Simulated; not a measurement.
The system is MoSe.

```
CELL_PARAMETERS angstrom
0.00000 2.89288 2.89288
2.89288 0.00000 2.89288
2.89288 2.89288 0.00000
ATOMIC_POSITIONS crystal
Mo 0.00000 0.00000 0.00000
Se 0.50000 0.50000 0.50000
```

The cell was built by a generator and needn't be a form met in nature.

```yaml
Program: an electronic-structure code
Task: relaxation of cell and atoms
Functional: HSEsol
Potentials_or_basis: built-in PAW
Cutoff: "420 eV (not typed: the program's choice for these potentials)"
k_mesh: 4 × 4 × 4
Occupations: fermi-dirac, width 0.05 eV
Spin: no spin polarisation
```

At the start: volume 24.21 Å³/atom.

Question: Where does the relaxation end?

Answer: It ends after 6 steps and the volume is 16.66 Å³/atom (-31.2 %); space group Fm-3m (No. 225, to 0.05 Å).

Step by step:
```csv
step,energy change (eV),largest force (eV/Å),volume (Å³)
1,0.0000,0.0000,48.42
2,-1.0617,0.0000,41.68
3,-1.7302,0.0000,35.59
4,-1.7771,0.0000,32.07
5,-1.8047,0.0000,33.33
6,-1.8029,0.0000,33.33
```

Final structure:
```
CELL_PARAMETERS angstrom
0.00000 2.55423 2.55423
2.55423 0.00000 2.55423
2.55423 2.55423 0.00000
ATOMIC_POSITIONS crystal
Mo 0.00000 0.00000 0.00000
Se 0.50000 0.50000 0.50000
```

Caveat: the k mesh is coarse (spacing up to 0.47 Å⁻¹), so the values aren't converged, least of all with exact exchange; the volume moved by over 15 %; the plane-wave basis is chosen anew once the cell has moved, so the energies of steps on either side of that aren't comparable; the PAW data sets come from PBE, with cores solved anew for the run's functional, which leaves a small shift of forces and pressure.

The HSEsol cell relaxation behind this (2 atoms in its input) took 63 s of wall time on one NVIDIA H100 GPU, with 2 threads of AMD EPYC 7R13 (Zen 3). The host was shared, and the program was a development build.
